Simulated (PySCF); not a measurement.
# C7H9N: a tour of settings, part 3 of 3

PySCF 2.14.0. Atoms count from 0.

## 5. Indirect couplings: PBE0/6-31G*

Job settings and geometry (Å):

```
{"job": {"kind": "j", "xc": "PBE0", "basis": "6-31G*", "grid": 1}, "charge": 0, "multiplicity": 1}
C     -1.632722    -2.235241    -0.012924
C     -1.194536    -1.161702    -0.313989
C     -0.655056     0.137549    -0.620071
C     -1.411870     1.351219    -0.025611
C     -0.144531     1.784976     0.732275
C      0.558929     0.567418     0.214070
N      1.705417     0.132025     0.437529
C      2.185646    -1.081949    -0.152886
H     -2.020140    -3.179168     0.229207
H     -0.468927     0.219000    -1.695408
H     -2.235962     1.061470     0.623186
H     -1.772132     2.060745    -0.767362
H      0.299629     2.720348     0.394661
H     -0.232636     1.818747     1.816664
H      2.469973    -1.756405     0.655550
H      3.084625    -0.844845    -0.723343
H      1.457293    -1.582156    -0.801456
```

Method: PBE0/6-31G* indirect spin-spin coupling, non-relativistic, gas phase.

Output:

```text
final grid: 63632 points
cycle   1  E = -326.3365856160  dE =  1.229e+00  |g| = 4.570e-01  |ddm| = 4.133e+00
cycle   2  E = -326.3198410706  dE =  1.674e-02  |g| = 5.534e-01  |ddm| = 1.116e+00
cycle   3  E = -326.3852968443  dE = -6.546e-02  |g| = 1.789e-01  |ddm| = 6.452e-01
cycle   4  E = -326.3925410474  dE = -7.244e-03  |g| = 4.191e-02  |ddm| = 1.910e-01
cycle   5  E = -326.3928574732  dE = -3.164e-04  |g| = 2.225e-02  |ddm| = 5.120e-02
cycle   6  E = -326.3929726438  dE = -1.152e-04  |g| = 5.471e-03  |ddm| = 2.345e-02
cycle   7  E = -326.3929799110  dE = -7.267e-06  |g| = 1.170e-03  |ddm| = 6.163e-03
cycle   8  E = -326.3929802630  dE = -3.519e-07  |g| = 1.997e-04  |ddm| = 1.527e-03
cycle   9  E = -326.3929802721  dE = -9.116e-09  |g| = 6.886e-05  |ddm| = 3.329e-04
cycle  10  E = -326.3929802732  dE = -1.139e-09  |g| = 1.887e-05  |ddm| = 1.082e-04
cycle  11  E = -326.3929802733  dE = -6.753e-11  |g| = 7.649e-06  |ddm| = 2.888e-05
converged SCF energy = -326.3929802733

Indirect spin-spin couplings (Hz)
  i      j    bonds     total        FC       PSO       DSO        SD
  0 C    1 C    1    183.049   177.778     5.160     0.111         -
  0 C    2 C    2      7.532     7.874    -0.225    -0.117         -
  0 C    3 C    3      4.873     4.724     0.204    -0.056         -
  0 C    4 C    4      0.182     0.263    -0.017    -0.064         -
  0 C    5 C    3      3.762     3.568     0.230    -0.036         -
  0 C    6 N    4     -0.379    -0.222    -0.092     0.017    -0.083
  0 C    7 C    5      0.284     0.253     0.037    -0.006         -
  0 C    8 H    1    226.698   227.645    -1.536     0.590         -
  0 C    9 H    3      7.340     7.207     0.547    -0.414         -
  0 C   10 H    4     -0.166    -0.106    -0.018    -0.042         -
  0 C   11 H    4      0.234     0.267     0.282    -0.315         -
  0 C   12 H    5     -0.280    -0.159     0.214    -0.334         -
  0 C   13 H    5      0.246     0.314     0.098    -0.166         -
  0 C   16 H    6      0.169     0.264    -0.254     0.159         -
  1 C    2 C    1     79.393    80.681    -1.575     0.288         -
  1 C    3 C    2     -5.724    -5.586    -0.172     0.034         -
  1 C    4 C    3      3.501     3.447     0.087    -0.033         -
  1 C    5 C    2     -8.085    -7.951    -0.207     0.073         -
  1 C    6 N    3     -1.391    -1.388    -0.037     0.002     0.032
  1 C    7 C    4     -0.714    -0.733    -0.018     0.036         -
  1 C    8 H    2     32.951    30.110     4.007    -1.166         -
  1 C    9 H    2    -14.337   -14.187    -0.157     0.007         -
  1 C   10 H    3      6.801     6.640    -0.101     0.262         -
  1 C   11 H    3      3.259     3.357     0.141    -0.239         -
  1 C   12 H    4     -2.597    -2.504     0.255    -0.348         -
  1 C   13 H    4      0.500     0.520     0.096    -0.115         -
  1 C   14 H    5      1.814     1.816    -0.006     0.005         -
  1 C   15 H    5      1.241     1.288     0.123    -0.170         -
  2 C    3 C    1     47.588    46.587     0.748     0.253         -
  2 C    4 C    2      2.687     2.820    -0.187     0.055         -
  2 C    5 C    1     43.144    43.027    -0.208     0.325         -
  2 C    6 N    2      2.145     1.921     0.381     0.016    -0.174
  2 C    7 C    3      7.283     7.335    -0.070     0.018         -
  2 C    8 H    3      4.467     4.651     0.246    -0.431         -
  2 C    9 H    1    160.508   158.810     0.487     1.211         -
  2 C   10 H    2     -3.545    -3.711     0.218    -0.053         -
  2 C   11 H    2     -2.706    -2.836     0.203    -0.073         -
  2 C   12 H    3      2.332     2.490     0.117    -0.274         -
  2 C   13 H    3      5.523     5.717     0.135    -0.329         -
  2 C   14 H    4     -1.573    -1.485     0.094    -0.182         -
  2 C   15 H    4     -1.590    -1.514     0.086    -0.162         -
  2 C   16 H    4      0.313     0.084    -0.178     0.408         -
  3 C    4 C    1     44.139    43.177     0.744     0.218         -
  3 C    5 C    2     -8.467    -8.446    -0.114     0.093         -
  3 C    6 N    3     -2.398    -2.524     0.062     0.038     0.026
  3 C    7 C    4     -0.258    -0.270     0.077    -0.065         -
  3 C    8 H    4     -2.707    -2.631     0.174    -0.250         -
  3 C    9 H    2     -4.991    -5.187     0.302    -0.106         -
  3 C   10 H    1    156.480   155.107     0.439     0.934         -
  3 C   11 H    1    152.660   151.252     0.504     0.905         -
  3 C   12 H    2     -3.829    -3.968     0.321    -0.183         -
  3 C   13 H    2     -3.347    -3.466     0.303    -0.184         -
  4 C    5 C    1     61.437    61.678    -0.527     0.286         -
  4 C    6 N    2     -8.299    -8.549     0.303     0.015    -0.068
  4 C    7 C    3      8.128     8.189     0.021    -0.081         -
  4 C    9 H    3      2.188     2.337     0.142    -0.291         -
  4 C   10 H    2     -3.489    -3.611     0.269    -0.147         -
  4 C   11 H    2     -3.136    -3.241     0.285    -0.179         -
  4 C   12 H    1    152.025   150.479     0.597     0.949         -
  4 C   13 H    1    152.824   151.320     0.555     0.950         -
  4 C   14 H    4     -2.030    -1.931     0.174    -0.273         -
  4 C   15 H    4     -2.053    -1.954     0.177    -0.276         -
  4 C   16 H    4     -0.370    -0.276     0.167    -0.261         -
  5 C    6 N    1    -16.829   -21.052     6.351    -0.099    -2.028
  5 C    7 C    2     -4.957    -4.553    -0.360    -0.044         -
  5 C    8 H    4     -2.174    -2.110     0.146    -0.210         -
  5 C    9 H    2     -8.488    -8.749     0.161     0.100         -
  5 C   10 H    3      3.187     3.385    -0.004    -0.194         -
  5 C   11 H    3      4.919     5.153     0.030    -0.264         -
  5 C   12 H    2     -9.571    -9.698     0.127    -0.000         -
  5 C   13 H    2     -9.802    -9.910     0.113    -0.006         -
  5 C   14 H    3     11.472    11.764     0.093    -0.386         -
  5 C   15 H    3     11.094    11.391     0.091    -0.389         -
  5 C   16 H    3      8.399     8.760    -0.523     0.161         -
  6 N    7 C    1     -4.247    -4.444     0.679    -0.087    -0.395
  6 N    9 H    3     -2.503    -2.508    -0.023     0.081    -0.052
  6 N   12 H    3     -2.307    -2.437     0.088     0.057    -0.017
  6 N   13 H    3     -2.159    -2.290     0.094     0.045    -0.009
  6 N   14 H    2      1.295     1.210     0.077     0.035    -0.027
  6 N   15 H    2      1.171     1.088     0.073     0.039    -0.028
  6 N   16 H    2      0.469     0.254     0.112     0.088     0.014
  7 C    8 H    6     -0.162    -0.115     0.054    -0.101         -
  7 C    9 H    4     -1.400    -1.419    -0.011     0.030         -
  7 C   12 H    4     -1.934    -1.828     0.180    -0.285         -
  7 C   13 H    4     -1.897    -1.792     0.177    -0.282         -
  7 C   14 H    1    148.534   147.228     0.549     0.758         -
  7 C   15 H    1    147.363   146.028     0.583     0.752         -
  7 C   16 H    1    138.658   137.280     0.542     0.837         -
  8 H    9 H    4     -4.902    -4.248     0.841    -1.495         -
  8 H   11 H    5     -0.428     0.064     0.626    -1.117         -
  8 H   12 H    6     -0.526    -0.053     0.650    -1.123         -
  8 H   13 H    6     -0.367    -0.032     0.345    -0.681         -
  8 H   14 H    7     -0.155     0.008     0.057    -0.220         -
  8 H   15 H    7     -0.330     0.055     0.452    -0.837         -
  8 H   16 H    7     -0.278    -0.116    -0.076    -0.086         -
  9 H   10 H    3      5.310     6.158     1.336    -2.185         -
  9 H   11 H    3      9.798     9.753    -0.314     0.360         -
  9 H   12 H    4     -0.416    -0.078     0.405    -0.742         -
  9 H   13 H    4     -5.245    -4.403     1.377    -2.219         -
  9 H   14 H    5      2.178     2.633     0.644    -1.098         -
  9 H   15 H    5      3.148     3.285     0.048    -0.185         -
  9 H   16 H    5      0.437    -0.060    -0.915     1.412         -
 10 H   11 H    2    -15.808   -14.852     1.269    -2.225         -
 10 H   12 H    3      5.780     6.715     1.312    -2.247         -
 10 H   13 H    3     10.471    10.523    -0.259     0.207         -
 10 H   14 H    6     -0.568    -0.250     0.496    -0.815         -
 10 H   15 H    6     -0.609    -0.169     0.726    -1.166         -
 10 H   16 H    6     -0.280    -0.011     0.519    -0.788         -
 11 H   12 H    3     10.177    10.264    -0.182     0.095         -
 11 H   13 H    3      4.504     5.408     1.230    -2.135         -
 11 H   14 H    6     -0.541    -0.100     0.726    -1.167         -
 11 H   15 H    6     -0.605    -0.271     0.533    -0.868         -
 11 H   16 H    6     -0.270    -0.007     0.521    -0.785         -
 12 H   13 H    2    -22.012   -21.161     1.298    -2.149         -
 12 H   14 H    5      3.838     4.300     0.715    -1.177         -
 12 H   15 H    5      3.955     4.238     0.369    -0.652         -
 12 H   16 H    5     -0.346     0.080     0.650    -1.076         -
 13 H   14 H    5      3.595     3.869     0.353    -0.627         -
 13 H   15 H    5      3.666     4.116     0.703    -1.153         -
 13 H   16 H    5     -0.358     0.079     0.666    -1.103         -
 14 H   15 H    2    -21.941   -20.816     1.333    -2.459         -
 14 H   16 H    2    -14.278   -13.157     1.171    -2.292         -
 15 H   16 H    2    -13.404   -12.260     1.223    -2.368         -
```

Wall time 21 s (1 thread of Arm Neoverse V1, shared host); peak memory 0.75 GiB.

The basis is not made for couplings: without tight functions at the nuclei these values are rough.

Key values: J(C0,H8) 226.7 Hz, J(C0,C1) 183.0 Hz, J(C2,H9) 160.5 Hz (means over like pairs).

## 6. TDDFT and polarisability: r2SCAN/def2-SVPD

Same as in step 5 but for these lines:

```diff
@@ -1,2 +1,2 @@
-{"job": {"kind": "j", "xc": "PBE0", "basis": "6-31G*", "grid": 1}, "charge": 0, "multiplicity": 1}
+{"job": {"kind": "uv", "xc": "r2SCAN", "basis": "def2-SVPD", "nstates": 6, "ntriplets": 0, "tda": false, "max_iter": 1, "scf": {"max_cycle": 90}}, "charge": 0, "multiplicity": 1}
 C     -1.632722    -2.235241    -0.012924
```

Level: r2SCAN/def2-SVPD.

Output:

```text
NotImplementedError: meta-GGA kernel
```

Run time: 47 s. Hardware: 1 thread of Arm Neoverse V1, shared host; peak memory 0.71 GiB.

**What went wrong.** This response code has no terms for the kinetic-energy density, so it refuses meta-GGA functionals here. Cure: take a GGA or a hybrid, or another code.

## 7. Side by side: spin-spin couplings

Couplings (Hz), each a mean over the pairs like the one named, with basis size and wall time:

| run | C0–H8 | C0–C1 | C2–H9 | C3–H10 | C4–H13 | C3–H11 | C4–H12 | functions | time |
| --- | --- | --- | --- | --- | --- | --- | --- | --- | --- |
| PBE0/6-31G-J | 256.7 | 187.9 | 139.4 | 141.0 | 136.6 | 138.0 | 134.6 | 132 | 24 s |
| revPBE/6-31G* | 221.8 | 179.0 | 158.2 | 154.5 | 150.1 | 150.1 | 149.4 | 130 | 25 s |
| PBE0/6-31G* | 226.7 | 183.0 | 160.5 | 156.5 | 152.8 | 152.7 | 152.0 | 130 | 21 s |

## 8. Summary of results

The summary covers parts 1 to 3.

| quantity | value |
| --- | --- |
| largest coupling of the table (PBE0/6-31G-J) | 1J(C,H) C0–H8, 256.7 Hz |
| range of J(C0,H8), mean over like pairs | 221.8 to 256.7 Hz |
| property runs in this session | 5, of which 2 failed and 0 gave unsound results |

What this shows: Single values in the summary come from the first sound run of each kind (PBE0/6-31G-J), which need not be the best level. Of the pairs tabulated at PBE0/6-31G-J, C0–H8 couples most strongly (256.7 Hz; Fermi contact 257.3 Hz). Couplings across rotatable bonds belong to this one conformer; where others are populated, the observed values are averages. The coupling C0–H8, as a mean over pairs of its kind, runs from 221.8 Hz (revPBE/6-31G*) to 256.7 Hz (PBE0/6-31G-J). Couplings from bases without tight functions are rough.
